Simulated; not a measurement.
# Ca2Zr2N: one candidate of a structure search, part 2 of 3

Where does this trial cell of Ca2Zr2N go when cell and atoms are let free?

DFT PBE, scalar-relativistic, plane waves, PAW. The steps go on from the part before.

**5. Spin check on a coarse mesh**

The input, input.yaml:

```yaml
crystal:
  lattice:
    - [3.3820722671, 0.0, 0.0]
    - [0.0, 3.3820722671, 0.0]
    - [0.0, 0.0, 8.7969530366]
  atoms:
    - { symbol: Ca, position: [0.0, 0.5, 0.5] }
    - { symbol: Ca, position: [0.5, 0.0, 0.5] }
    - { symbol: Zr, position: [0.5, 0.5, 0.153366034], spin: 1.0 }
    - { symbol: Zr, position: [0.5, 0.5, 0.846633966], spin: 1.0 }
    - { symbol: "N", position: [0.0, 0.0, 0.0] }
basis:
  ecutwfc: 420
kpoints:
  mp_grid: { grid: [6, 6, 2] }
hamiltonian:
  xc: pbe
scf:
  occupations: { method: gaussian, width: 0.1 }
  lower_state_search: "off"
output:
  forces: true
  stress: true
  eigenvalues: true
  populations: true
magnetization:
  spin_polarized: true
```

Run with:

```bash
> dft run input.yaml --threads 1 --pin off --max-ram 2560MiB --backend cpu --events-out ev --progress --plain --runs-dir out
```

Log (excerpt; [...] marks lines left out):

```text
[...]
SCF converged after 21 iterations
Magnetization: 0.0003 μB (24.5002 up, 24.4998 down)
Absolute magnetization: 0.0004 μB (∫|ρ↑−ρ↓|, with the PAW one-centre terms)
Spin contamination: 0.0000 ħ² per cell (⟨S²⟩ above its minimum at these occupations)
[...]
        0.000000       0.362110       0.000000
        0.000000       0.000000      -0.002059
  P = ⅓ Tr σ = 0.2407 GPa (2.407 kbar)
--- Band table (eV; the first three rows and the last of 40) ---
[...]
--- Löwdin populations: 5 sites ---
  site symbol       q [e]    m [muB]
     0     Ca      8.5784     0.0000
     1     Ca      8.5784     0.0000
     2     Zr     11.8045     0.0002
     3     Zr     11.8045     0.0002
     4      N      5.8284    -0.0000
  spilling = 0.049099 (of n_electrons = 49.000000)
```

It took 19 s on 1 thread of Arm Neoverse V1, shared host; peak memory 0.41 GiB.

By site:

| atom | Löwdin electrons |
| --- | --- |
| Ca1 | 8.58 |
| Ca2 | 8.58 |
| Zr3 | 11.80 |
| Zr4 | 11.80 |
| N5 | 5.83 |

The Löwdin counts miss 2.41 of the 49 electrons, which the atomic orbitals do not span, so they are no charges.

The same cell is solved with trial moments on Zr. The largest site moment that stays is 0.00 μB and the cell's total 0.00 μB. The workflow keeps spin only above 0.25 μB on a site, so the next run goes without spin.

**6. Final relaxation**

The end of the coarse run is made exact in the group found at a tolerance of 0.06 Å and reduced to its primitive cell.

The input, input.yaml:

```yaml
crystal:
  lattice:
    - [3.3820722671, 0.0, 0.0]
    - [0.0, 3.3820722671, 0.0]
    - [0.0, 0.0, 8.7969530366]
  atoms:
    - { symbol: Ca, position: [0.0, 0.5, 0.5] }
    - { symbol: Ca, position: [0.5, 0.0, 0.5] }
    - { symbol: Zr, position: [0.5, 0.5, 0.153366034] }
    - { symbol: Zr, position: [0.5, 0.5, 0.846633966] }
    - { symbol: "N", position: [0.0, 0.0, 0.0] }
basis:
  ecutwfc: 420
kpoints:
  mp_grid: { grid: [12, 12, 4] }
hamiltonian:
  xc: pbe
scf:
  occupations: { method: gaussian, width: 0.1 }
output:
  forces: true
  stress: true
  eigenvalues: true
relax:
  adjacent_minimum: "off"
  f_tol: 0.01
  max_steps: 80
  cell: { stress_tol: 0.05 }
```

Run with:

```bash
> dft run input.yaml --threads 1 --pin off --max-ram 2560MiB --backend cpu --events-out ev --progress --plain --runs-dir out
```

Log:

```text
Warning: RAYON_NUM_THREADS=1 ignored (pool sized by the plan → 1); use --threads N
[... 10 set-up lines as earlier in the session ...]
Crystal: 5 atoms, lattice volume = 100.623 Å³
Basis set: ecut = 420 eV, 1965 PW (Γ), exchange–correlation on 48×48×120 points (8 copies of the dense FFT grid, shifted against one another)
Bands: 30, of which v1, the nominal top of the filled ones, is band 25 counted from 1 (24 counted from 0)
[... 2 set-up lines as earlier in the session ...]
k-points: 84 of 576
[... 10 set-up lines as earlier in the session ...]
SCF iter   1: F=—  HF=-12378.918657 eV  |F-HF|=—  |Δ(HF+E_count)|=         —  Δρ=1.54e-2  dr2=1.57e0  ethr=1.77e-3  ⟨swp⟩=8.9  Hψ=13655  notcnv=0
preconditioner: auto → Kerker (q_TF=auto, 2.420 Å⁻¹)  [metal: Δε(μ)=0.007 eV  Ē_g=4.234 eV  σ=0.100 eV  W_gap=0.04  n_scr=26 (ndim 8)  ℏωp=15.3 eV  f_vac=0.000  D(μ)=5.65/eV (n_scr^D=56)]
SCF iter   2: F=—  HF=-12378.831562 eV  |F-HF|=—  |Δ(HF+E_count)|=   8.71e-2  Δρ=8.95e-3  dr2=3.66e-1  ethr=1.77e-3  ⟨swp⟩=1.0  Hψ=3196  notcnv=0
SCF iter   3: F=—  HF=-12378.787665 eV  |F-HF|=—  |Δ(HF+E_count)|=   4.39e-2  Δρ=3.79e-3  dr2=1.27e-1  ethr=7.47e-4  ⟨swp⟩=2.0  Hψ=3212  notcnv=0  defer=5
SCF iter   4: F=—  HF=-12378.779782 eV  |F-HF|=—  |Δ(HF+E_count)|=   7.88e-3  Δρ=1.41e-3  dr2=3.86e-3  ethr=2.60e-4  ⟨swp⟩=1.5  Hψ=2567  notcnv=0  defer=6
SCF iter   5: F=—  HF=-12378.779264 eV  |F-HF|=—  |Δ(HF+E_count)|=   5.18e-4  Δρ=6.02e-4  dr2=6.54e-4  ethr=7.88e-6  ⟨swp⟩=1.9  Hψ=3189  notcnv=0  defer=22
SCF iter   6: F=—  HF=-12378.779201 eV  |F-HF|=—  |Δ(HF+E_count)|=   6.37e-5  Δρ=2.07e-4  dr2=1.05e-4  ethr=1.34e-6  ⟨swp⟩=2.0  Hψ=3077  notcnv=0  defer=23
SCF iter   7: F=—  HF=-12378.779192 eV  |F-HF|=—  |Δ(HF+E_count)|=   8.94e-6  Δρ=4.87e-5  dr2=7.18e-6  ethr=2.14e-7  ⟨swp⟩=2.0  Hψ=3007  notcnv=0  defer=23
SCF iter   8: F=—  HF=-12378.779071 eV  |F-HF|=—  |Δ(HF+E_count)|=   1.20e-4  Δρ=1.49e-5  dr2=1.24e-6  ethr=1.46e-8  ⟨swp⟩=2.1  Hψ=3177  notcnv=0  defer=31
SCF iter   9: F=—  HF=-12378.779071 eV  |F-HF|=—  |Δ(HF+E_count)|=   2.50e-8  Δρ=5.55e-6  dr2=2.00e-7  ethr=2.53e-9  ⟨swp⟩=1.0  Hψ=2487  notcnv=0  defer=31
SCF iter  10: F=-12378.779071 eV  HF=-12378.779071 eV  |F-HF|=3.71e-10  |Δ(HF+E_count)|=   8.37e-9  Δρ=6.92e-7  dr2=9.41e-10  ethr=2.04e-10  ⟨swp⟩=5.6  Hψ=8245  notcnv=0
SCF 1 converged in 10 iterations: F = -12378.779071 eV  dr2 = 9.41e-10
relax step   1: F+E_penalty+E_count = -12378.77907126 eV  Δ(F+E_penalty+E_count) = +0.000e0 eV  max|allowed force component| = 6.499e-2 eV/Å  Δτ_max = 0.0000 Å  P = +0.474 GPa  Ω = 100.623 Å³  (10 SCF iters, dr2 threshold 1.00e-7 eV, accepted)
Crystal: 5 atoms, lattice volume = 101.038 Å³
Basis set: ecut = 420 eV, 1985 PW (Γ), exchange–correlation on 48×48×120 points (8 copies of the dense FFT grid, shifted against one another)
Initial density: handed on by an earlier stage of this run
Initial wavefunctions: those handed on with the density
iter 1 solved again at ethr=3.02e-5 eV; its pass at ethr=3.10e-3 eV (dr2=1.48e-2 eV) is discarded
SCF iter   1: F=—  HF=-12378.780146 eV  |F-HF|=—  |Δ(HF+E_count)|=         —  Δρ=1.69e-3  dr2=1.48e-2  ethr=3.02e-5  ⟨swp⟩=1.0  Hψ=10817  notcnv=0
preconditioner: auto → Kerker (q_TF=auto, 2.418 Å⁻¹)  [metal: Δε(μ)=0.016 eV  Ē_g=4.268 eV  σ=0.100 eV  W_gap=0.09  n_scr=26 (ndim 8)  ℏωp=15.2 eV  f_vac=0.000  D(μ)=5.63/eV (n_scr^D=56)]
SCF iter   2: F=—  HF=-12378.779270 eV  |F-HF|=—  |Δ(HF+E_count)|=   8.76e-4  Δρ=7.90e-4  dr2=6.00e-4  ethr=3.02e-5  ⟨swp⟩=1.1  Hψ=2528  notcnv=0
SCF iter   3: F=—  HF=-12378.779195 eV  |F-HF|=—  |Δ(HF+E_count)|=   7.51e-5  Δρ=4.25e-4  dr2=1.98e-4  ethr=1.22e-6  ⟨swp⟩=1.1  Hψ=2526  notcnv=0
SCF iter   4: F=—  HF=-12378.779020 eV  |F-HF|=—  |Δ(HF+E_count)|=   1.74e-4  Δρ=7.57e-5  dr2=7.91e-6  ethr=4.03e-7  ⟨swp⟩=2.1  Hψ=3178  notcnv=0
SCF iter   5: F=—  HF=-12378.779020 eV  |F-HF|=—  |Δ(HF+E_count)|=   1.96e-7  Δρ=3.85e-5  dr2=1.56e-6  ethr=1.62e-8  ⟨swp⟩=2.0  Hψ=3167  notcnv=0
SCF iter   6: F=-12378.779020 eV  HF=-12378.779020 eV  |F-HF|=1.19e-7  |Δ(HF+E_count)|=   1.57e-7  Δρ=8.83e-6  dr2=1.91e-7  ethr=1.02e-9  ⟨swp⟩=5.1  Hψ=9287  notcnv=0
SCF 2 converged in 6 iterations: F = -12378.779020 eV  dr2 = 1.91e-7
relax step   2: F+E_penalty+E_count = -12378.77901989 eV  Δ(F+E_penalty+E_count) = +5.138e-5 eV  max|allowed force component| = 1.636e-1 eV/Å  Δτ_max = 0.0124 Å  P = +0.194 GPa  Ω = 101.038 Å³  energy of the carried Pulay correction = -2.537e-4 eV  (6 SCF iters, dr2 threshold 5.00e-7 eV, accepted)
Crystal: 5 atoms, lattice volume = 101.959 Å³
Basis set: ecut = 420 eV, 1993 PW (Γ), exchange–correlation on 48×48×120 points (8 copies of the dense FFT grid, shifted against one another)
iter 1 solved again at ethr=5.55e-4 eV; its pass at ethr=3.10e-3 eV (dr2=2.72e-1 eV) is discarded
SCF iter   1: F=—  HF=-12378.792901 eV  |F-HF|=—  |Δ(HF+E_count)|=         —  Δρ=4.95e-3  dr2=2.72e-1  ethr=5.55e-4  ⟨swp⟩=1.0  Hψ=10989  notcnv=0
preconditioner: auto → Kerker (q_TF=auto, 2.415 Å⁻¹)  [metal: Δε(μ)=0.006 eV  Ē_g=4.281 eV  σ=0.100 eV  W_gap=0.03  n_scr=26 (ndim 8)  ℏωp=15.2 eV  f_vac=0.000  D(μ)=5.59/eV (n_scr^D=56)]
SCF iter   2: F=—  HF=-12378.780769 eV  |F-HF|=—  |Δ(HF+E_count)|=   1.21e-2  Δρ=1.13e-3  dr2=7.54e-3  ethr=5.55e-4  ⟨swp⟩=1.2  Hψ=2547  notcnv=0
SCF iter   3: F=—  HF=-12378.780139 eV  |F-HF|=—  |Δ(HF+E_count)|=   6.30e-4  Δρ=5.98e-4  dr2=2.55e-3  ethr=1.54e-5  ⟨swp⟩=1.1  Hψ=2526  notcnv=0
SCF iter   4: F=—  HF=-12378.779847 eV  |F-HF|=—  |Δ(HF+E_count)|=   2.92e-4  Δρ=2.01e-4  dr2=1.32e-4  ethr=5.21e-6  ⟨swp⟩=2.0  Hψ=2729  notcnv=0
SCF iter   5: F=—  HF=-12378.779692 eV  |F-HF|=—  |Δ(HF+E_count)|=   1.56e-4  Δρ=1.50e-4  dr2=2.33e-5  ethr=2.69e-7  ⟨swp⟩=2.0  Hψ=3144  notcnv=0
SCF iter   6: F=—  HF=-12378.779687 eV  |F-HF|=—  |Δ(HF+E_count)|=   4.13e-6  Δρ=2.72e-5  dr2=9.88e-7  ethr=4.75e-8  ⟨swp⟩=2.0  Hψ=3113  notcnv=0
SCF iter   7: F=-12378.779688 eV  HF=-12378.779688 eV  |F-HF|=2.35e-8  |Δ(HF+E_count)|=   8.78e-8  Δρ=5.70e-6  dr2=5.10e-8  ethr=1.02e-9  ⟨swp⟩=5.4  Hψ=9130  notcnv=0
SCF 3 converged in 7 iterations: F = -12378.779688 eV  dr2 = 5.10e-8
relax step   3: F+E_penalty+E_count = -12378.77968751 eV  Δ(F+E_penalty+E_count) = -6.676e-4 eV  max|allowed force component| = 1.176e-2 eV/Å  Δτ_max = 0.0100 Å  P = -0.237 GPa  Ω = 101.959 Å³  energy of the carried Pulay correction = -8.130e-4 eV  (7 SCF iters, dr2 threshold 5.00e-7 eV, accepted)
Crystal: 5 atoms, lattice volume = 101.500 Å³
iter 1 solved again at ethr=8.36e-5 eV; its pass at ethr=3.10e-3 eV (dr2=4.10e-2 eV) is discarded
SCF iter   1: F=—  HF=-12378.782573 eV  |F-HF|=—  |Δ(HF+E_count)|=         —  Δρ=1.89e-3  dr2=4.09e-2  ethr=8.36e-5  ⟨swp⟩=1.0  Hψ=10679  notcnv=0
preconditioner: auto → Kerker (q_TF=auto, 2.416 Å⁻¹)  [metal: Δε(μ)=0.006 eV  Ē_g=4.229 eV  σ=0.100 eV  W_gap=0.04  n_scr=26 (ndim 8)  ℏωp=15.2 eV  f_vac=0.000  D(μ)=5.92/eV (n_scr^D=56)]
SCF iter   2: F=—  HF=-12378.780922 eV  |F-HF|=—  |Δ(HF+E_count)|=   1.65e-3  Δρ=4.85e-4  dr2=8.21e-4  ethr=8.34e-5  ⟨swp⟩=1.0  Hψ=2520  notcnv=0
SCF iter   3: F=—  HF=-12378.780815 eV  |F-HF|=—  |Δ(HF+E_count)|=   1.06e-4  Δρ=2.73e-4  dr2=5.46e-4  ethr=1.67e-6  ⟨swp⟩=1.1  Hψ=2525  notcnv=0
SCF iter   4: F=—  HF=-12378.780743 eV  |F-HF|=—  |Δ(HF+E_count)|=   7.22e-5  Δρ=9.67e-5  dr2=2.52e-5  ethr=1.11e-6  ⟨swp⟩=2.0  Hψ=2741  notcnv=0
SCF iter   5: F=—  HF=-12378.780609 eV  |F-HF|=—  |Δ(HF+E_count)|=   1.34e-4  Δρ=5.72e-5  dr2=3.56e-6  ethr=5.15e-8  ⟨swp⟩=2.0  Hψ=3134  notcnv=0
SCF iter   6: F=-12378.780608 eV  HF=-12378.780608 eV  |F-HF|=6.13e-8  |Δ(HF+E_count)|=   5.57e-7  Δρ=1.20e-5  dr2=1.89e-7  ethr=1.02e-9  ⟨swp⟩=3.4  Hψ=10221  notcnv=0
SCF 4 converged in 6 iterations: F = -12378.780608 eV  dr2 = 1.89e-7
relax step   4: F+E_penalty+E_count = -12378.78060828 eV  Δ(F+E_penalty+E_count) = -9.208e-4 eV  max|allowed force component| = 1.947e-2 eV/Å  Δτ_max = 0.0006 Å  P = +0.067 GPa  Ω = 101.500 Å³  energy of the carried Pulay correction = -5.349e-4 eV  (6 SCF iters, dr2 threshold 5.00e-7 eV, accepted)
Crystal: 5 atoms, lattice volume = 101.642 Å³
iter 1 solved again at ethr=9.30e-6 eV; its pass at ethr=3.10e-3 eV (dr2=4.56e-3 eV) is discarded
SCF iter   1: F=—  HF=-12378.780931 eV  |F-HF|=—  |Δ(HF+E_count)|=         —  Δρ=6.54e-4  dr2=4.59e-3  ethr=9.30e-6  ⟨swp⟩=1.0  Hψ=10631  notcnv=0
preconditioner: auto → Kerker (q_TF=auto, 2.416 Å⁻¹)  [metal: Δε(μ)=0.011 eV  Ē_g=4.250 eV  σ=0.100 eV  W_gap=0.06  n_scr=26 (ndim 8)  ℏωp=15.2 eV  f_vac=0.000  D(μ)=5.82/eV (n_scr^D=56)]
SCF iter   2: F=—  HF=-12378.780728 eV  |F-HF|=—  |Δ(HF+E_count)|=   2.03e-4  Δρ=1.57e-4  dr2=3.25e-5  ethr=9.30e-6  ⟨swp⟩=1.0  Hψ=2522  notcnv=0
SCF iter   3: F=—  HF=-12378.780586 eV  |F-HF|=—  |Δ(HF+E_count)|=   1.42e-4  Δρ=8.54e-5  dr2=1.80e-5  ethr=6.64e-8  ⟨swp⟩=2.1  Hψ=3206  notcnv=0
SCF iter   4: F=—  HF=-12378.780581 eV  |F-HF|=—  |Δ(HF+E_count)|=   4.67e-6  Δρ=2.23e-5  dr2=2.20e-6  ethr=3.67e-8  ⟨swp⟩=2.4  Hψ=3745  notcnv=0
SCF iter   5: F=—  HF=-12378.780581 eV  |F-HF|=—  |Δ(HF+E_count)|=   1.62e-7  Δρ=1.43e-5  dr2=2.08e-7  ethr=4.48e-9  ⟨swp⟩=2.0  Hψ=3028  notcnv=0
SCF iter   6: F=—  HF=-12378.780581 eV  |F-HF|=—  |Δ(HF+E_count)|=   3.45e-8  Δρ=3.25e-6  dr2=3.60e-8  ethr=4.84e-11  ⟨swp⟩=4.2  Hψ=9255  notcnv=0
SCF iter   7: F=-12378.780581 eV  HF=-12378.780581 eV  |F-HF|=7.10e-9  |Δ(HF+E_count)|=  8.91e-10  Δρ=1.06e-6  dr2=7.47e-9  ethr=4.84e-11  ⟨swp⟩=3.9  Hψ=7206  notcnv=0
SCF 5 converged in 7 iterations: F = -12378.780581 eV  dr2 = 7.47e-9
relax step   5: F+E_penalty+E_count = -12378.78058115 eV  Δ(F+E_penalty+E_count) = +2.713e-5 eV  max|allowed force component| = 2.232e-5 eV/Å  Δτ_max = 0.0012 Å  P = -0.000 GPa  Ω = 101.642 Å³  energy of the carried Pulay correction = -6.212e-4 eV  (7 SCF iters, dr2 threshold 2.37e-8 eV, accepted)
Initial wavefunctions: pseudopotential atomic-orbital guess (no wavefunctions were taken with the density)
iter 1 solved again at ethr=7.29e-6 eV; its pass at ethr=3.10e-3 eV (dr2=3.57e-3 eV) is discarded
SCF iter   1: F=—  HF=-12378.781349 eV  |F-HF|=—  |Δ(HF+E_count)|=         —  Δρ=3.04e-5  dr2=5.74e-7  ethr=7.29e-6  ⟨swp⟩=2.5  Hψ=18809  notcnv=0
eigensolver tolerance schedule: the retry pair's looser diagonalisation over-reported the residual by 6222.87 of it (diagonalisation noise at an unbounded share of the residual, at the tolerance the schedule requests for it); recorded, not acted on — ethr = c·dr2/N_el stays at c = 1.0e-1
preconditioner: auto → Kerker (q_TF=auto, 2.416 Å⁻¹)  [metal: Δε(μ)=0.009 eV  Ē_g=4.245 eV  σ=0.100 eV  W_gap=0.05  n_scr=26 (ndim 8)  ℏωp=15.2 eV  f_vac=0.000  D(μ)=5.86/eV (n_scr^D=56)]
SCF iter   2: F=—  HF=-12378.781212 eV  |F-HF|=—  |Δ(HF+E_count)|=   1.37e-4  Δρ=1.54e-5  dr2=2.82e-7  ethr=1.17e-9  ⟨swp⟩=2.7  Hψ=4992  notcnv=0
SCF iter   3: F=—  HF=-12378.781212 eV  |F-HF|=—  |Δ(HF+E_count)|=   1.54e-7  Δρ=8.43e-6  dr2=1.35e-8  ethr=5.75e-10  ⟨swp⟩=1.0  Hψ=2521  notcnv=0
SCF iter   4: F=—  HF=-12378.781212 eV  |F-HF|=—  |Δ(HF+E_count)|=   8.01e-8  Δρ=1.27e-6  dr2=1.30e-9  ethr=2.75e-11  ⟨swp⟩=2.0  Hψ=3148  notcnv=0
SCF iter   5: F=—  HF=-12378.781212 eV  |F-HF|=—  |Δ(HF+E_count)|=  7.69e-10  Δρ=3.04e-7  dr2=5.63e-10  ethr=2.66e-12  ⟨swp⟩=2.0  Hψ=3010  notcnv=0
SCF iter   6: F=-12378.781212 eV  HF=-12378.781212 eV  |F-HF|=5.46e-12  |Δ(HF+E_count)|=  9.09e-12  Δρ=6.23e-8  dr2=1.03e-11  ethr=1.00e-12  ⟨swp⟩=3.2  Hψ=8001  notcnv=0
SCF 6 converged in 6 iterations: F = -12378.781212 eV  dr2 = 1.03e-11
relax step   6: F+E_penalty+E_count = -12378.78121210 eV  Δ(F+E_penalty+E_count) = -6.310e-4 eV  max|allowed force component| = 1.265e-5 eV/Å  Δτ_max = 0.0000 Å  P = +0.008 GPa  Ω = 101.642 Å³  stress off target by 9.83e-3 GPa  SCF on the basis re-selected at this cell (its energy is not comparable with the rows above)  (6 SCF iters)
basis re-selected at this cell: Δ(F+E_penalty+E_count) = -6.310e-4 eV, ΔP = +0.008 GPa vs the last step (what re-selecting the basis moved, of the pressure what is left beyond the Pulay correction that the steps carried, after the strain that the cell walked since its last selection, with what the two solves' SCF thresholds leave and, on support functions, any second-order correction that the steps lacked; it is no measure of the basis error at this ecutwfc). This SCF's stress stands 9.83e-3 GPa from its target on what of the cell is left free (relax.cell.stress_tol is 5.00e-2 GPa) and its largest allowed force component is 1.27e-5 eV/Å (relax.f_tol is 1.00e-2 eV/Å): within both
SCF converged after 6 iterations
Free energy (F): -12378.781212 eV
Harris-Foulkes:  -12378.781212 eV  (|F-HF|=5.46e-12)
Internal energy: -12378.751899 eV  (E = F + TS)
E sigma→0 (E₀):  -12378.766555 eV
Entropy (-TS):   -0.029314 eV (-5.863 meV/atom)
Fermi energy:    11.431337 eV
--- Per-component energies (eV) ---
  E_band       = -452.096232
  E_kinetic    = 1357.546643
  E_local      = -3004.182097  (includes V_loc(G=0)·N_el)
  E_nonlocal   = 336.953697
  E_hartree    = 983.627028
  E_xc         = -657.988884
  E_vxc        = -801.044420  (∫ρ·V_xc dr)
  E_paw        = -7751.930610  (= ΣΔE_a)
  E_vpaw       = -308.624228  (= ΣTr[D̂ρ^β])
  E_aug_tail   = 0.000121  (compensation charges beyond the density's cutoff)
  E_ewald      = -3642.777796
  E_smearing   = -0.029314  (= −TS)
  E_closure    = -0.000000  (closes the sum)
  Σ components = -12378.781212   (vs F -12378.781212, Δ=0.00e0)
--- Forces (eV/Å), atoms counted from 1 ---
  atom   1  Ca     0.00000000     0.00000000     0.00000000
  atom   2  Ca     0.00000000    -0.00000000     0.00000000
  atom   3  Zr     0.00000000     0.00000000    -0.00001265
  atom   4  Zr    -0.00000000     0.00000000     0.00001265
  atom   5  N      0.00000000     0.00000000     0.00000000
  max |Σ_I F_I| component: 1.47e-28 eV/Å
--- Stress (GPa, compression-positive) ---
        0.006776      -0.000000      -0.000000
       -0.000000       0.006776      -0.000000
       -0.000000      -0.000000       0.009825
  P = ⅓ Tr σ = 0.0078 GPa (0.078 kbar)
--- Band table (eV; the first three rows and the last of 84) ---
  k-point 0: bands = ["-38.0869", "-37.9385", "-30.4420", "-28.7155", "-16.5191", "-15.9367", "-15.9367", "-15.8136", "-15.8136", "-15.5016", "-12.3794", "-12.3794", "-11.0159", "-9.7487", "-9.1828", "-9.1828", "-1.9830", "7.1863", "7.9046", "8.3102", "9.3278", "9.3278", "10.1057", "10.4885", "11.0115", "11.0391", "11.2645", "11.3008", "12.8393", "12.8393"]
  k-point 1: bands = ["-38.0869", "-37.9385", "-30.4420", "-28.7155", "-16.5207", "-15.9366", "-15.9366", "-15.8137", "-15.8137", "-15.4991", "-12.3794", "-12.3794", "-11.0172", "-9.7487", "-9.1828", "-9.1828", "-1.9822", "7.0306", "8.1548", "8.4867", "9.3234", "9.3234", "10.1219", "10.2080", "10.5823", "10.9850", "11.3010", "11.4935", "12.7781", "12.7781"]
  k-point 2: bands = ["-38.0869", "-37.9385", "-30.4420", "-28.7155", "-16.5224", "-15.9366", "-15.9366", "-15.8138", "-15.8138", "-15.4967", "-12.3794", "-12.3794", "-11.0186", "-9.7487", "-9.1828", "-9.1828", "-1.9814", "6.9279", "8.2482", "9.0656", "9.3191", "9.3191", "9.4659", "10.1392", "10.4986", "10.9575", "11.3011", "11.5404", "12.7305", "12.7305"]
  k-point 83: bands = ["-38.0426", "-37.8966", "-29.5479", "-29.5479", "-16.4397", "-16.1937", "-16.1937", "-16.0497", "-16.0497", "-15.4525", "-13.2022", "-13.1715", "-10.3252", "-10.3252", "-8.7738", "-8.7434", "-1.4502", "7.2753", "7.2753", "8.0864", "9.4351", "10.2252", "11.8460", "11.8460", "12.4479", "12.5238", "12.5238", "12.6023", "13.0778", "13.0778"]
--- Relaxed structure (5 steps of the walk, 5 accepted, 1 SCFs on fresh bases) ---
  F+E_penalty+E_count = -12378.78121210 eV   max|allowed force component| = 1.265e-5 eV/Å   (the final SCF, on the basis selected at the relaxed cell)
  cell:  # Å, volume = 101.6421 Å³
    - [3.3994609749930866, -1.5754690576368453e-34, 0.0]
    - [-1.5754690576368453e-34, 3.3994609749930866, 0.0]
    - [0.0, 0.0, 8.795356053892316]
  atoms:
    - { symbol: Ca, position: [-9.560575781151032e-35, 0.5, 0.5000000000000001] }
    - { symbol: Ca, position: [0.5, -3.3588807420982e-36, 0.5000000000000001] }
    - { symbol: Zr, position: [0.5, 0.5, 0.15384127624426097] }
    - { symbol: Zr, position: [0.5, 0.5, 0.8461587237557391] }
    - { symbol: N, position: [4.329174635941401e-34, 6.4285863209694e-36, 3.943918920015682e-20] }
```

Run time: 80 s. Hardware: 1 thread of Arm Neoverse V1, shared host; peak memory 0.49 GiB.

Step by step:

| step | energy from step 1 (eV/cell) | largest force component (eV/Å) | pressure (GPa) | volume (Å³) |
| --- | --- | --- | --- | --- |
| 1 | 0.0000 | 0.0650 | 0.47 | 100.62 |
| 2 | 0.0001 | 0.1636 | 0.19 | 101.04 |
| 3 | -0.0006 | 0.0118 | -0.24 | 101.96 |
| 4 | -0.0015 | 0.0195 | 0.07 | 101.50 |
| 5 | -0.0015 | 0.0000 | 0.00 | 101.64 |
| 6 | -0.0021 | 0.0000 | 0.01 | 101.64 |

Step 1 is the start. Step 6 repeats the geometry before it on a plane-wave basis chosen anew for that cell, so its energy need not be comparable with the rows above.

|  | before | after | change |
| --- | --- | --- | --- |
| a (Å) | 3.382 | 3.399 | +0.5 % |
| b (Å) | 3.382 | 3.399 | +0.5 % |
| c (Å) | 8.797 | 8.795 | 0.0 % |
| volume (Å³/atom) | 20.12 | 20.33 | +1.0 % |
| shortest distance (Å) | 2.391 | 2.404 | +0.5 % |
| space group (0.01 Å) | P4/mmm | P4/mmm | same |

Forces and stress were held to the start's 16 operations: a distortion of lower symmetry was not tested.

(Part 2 of 3 ends here.)
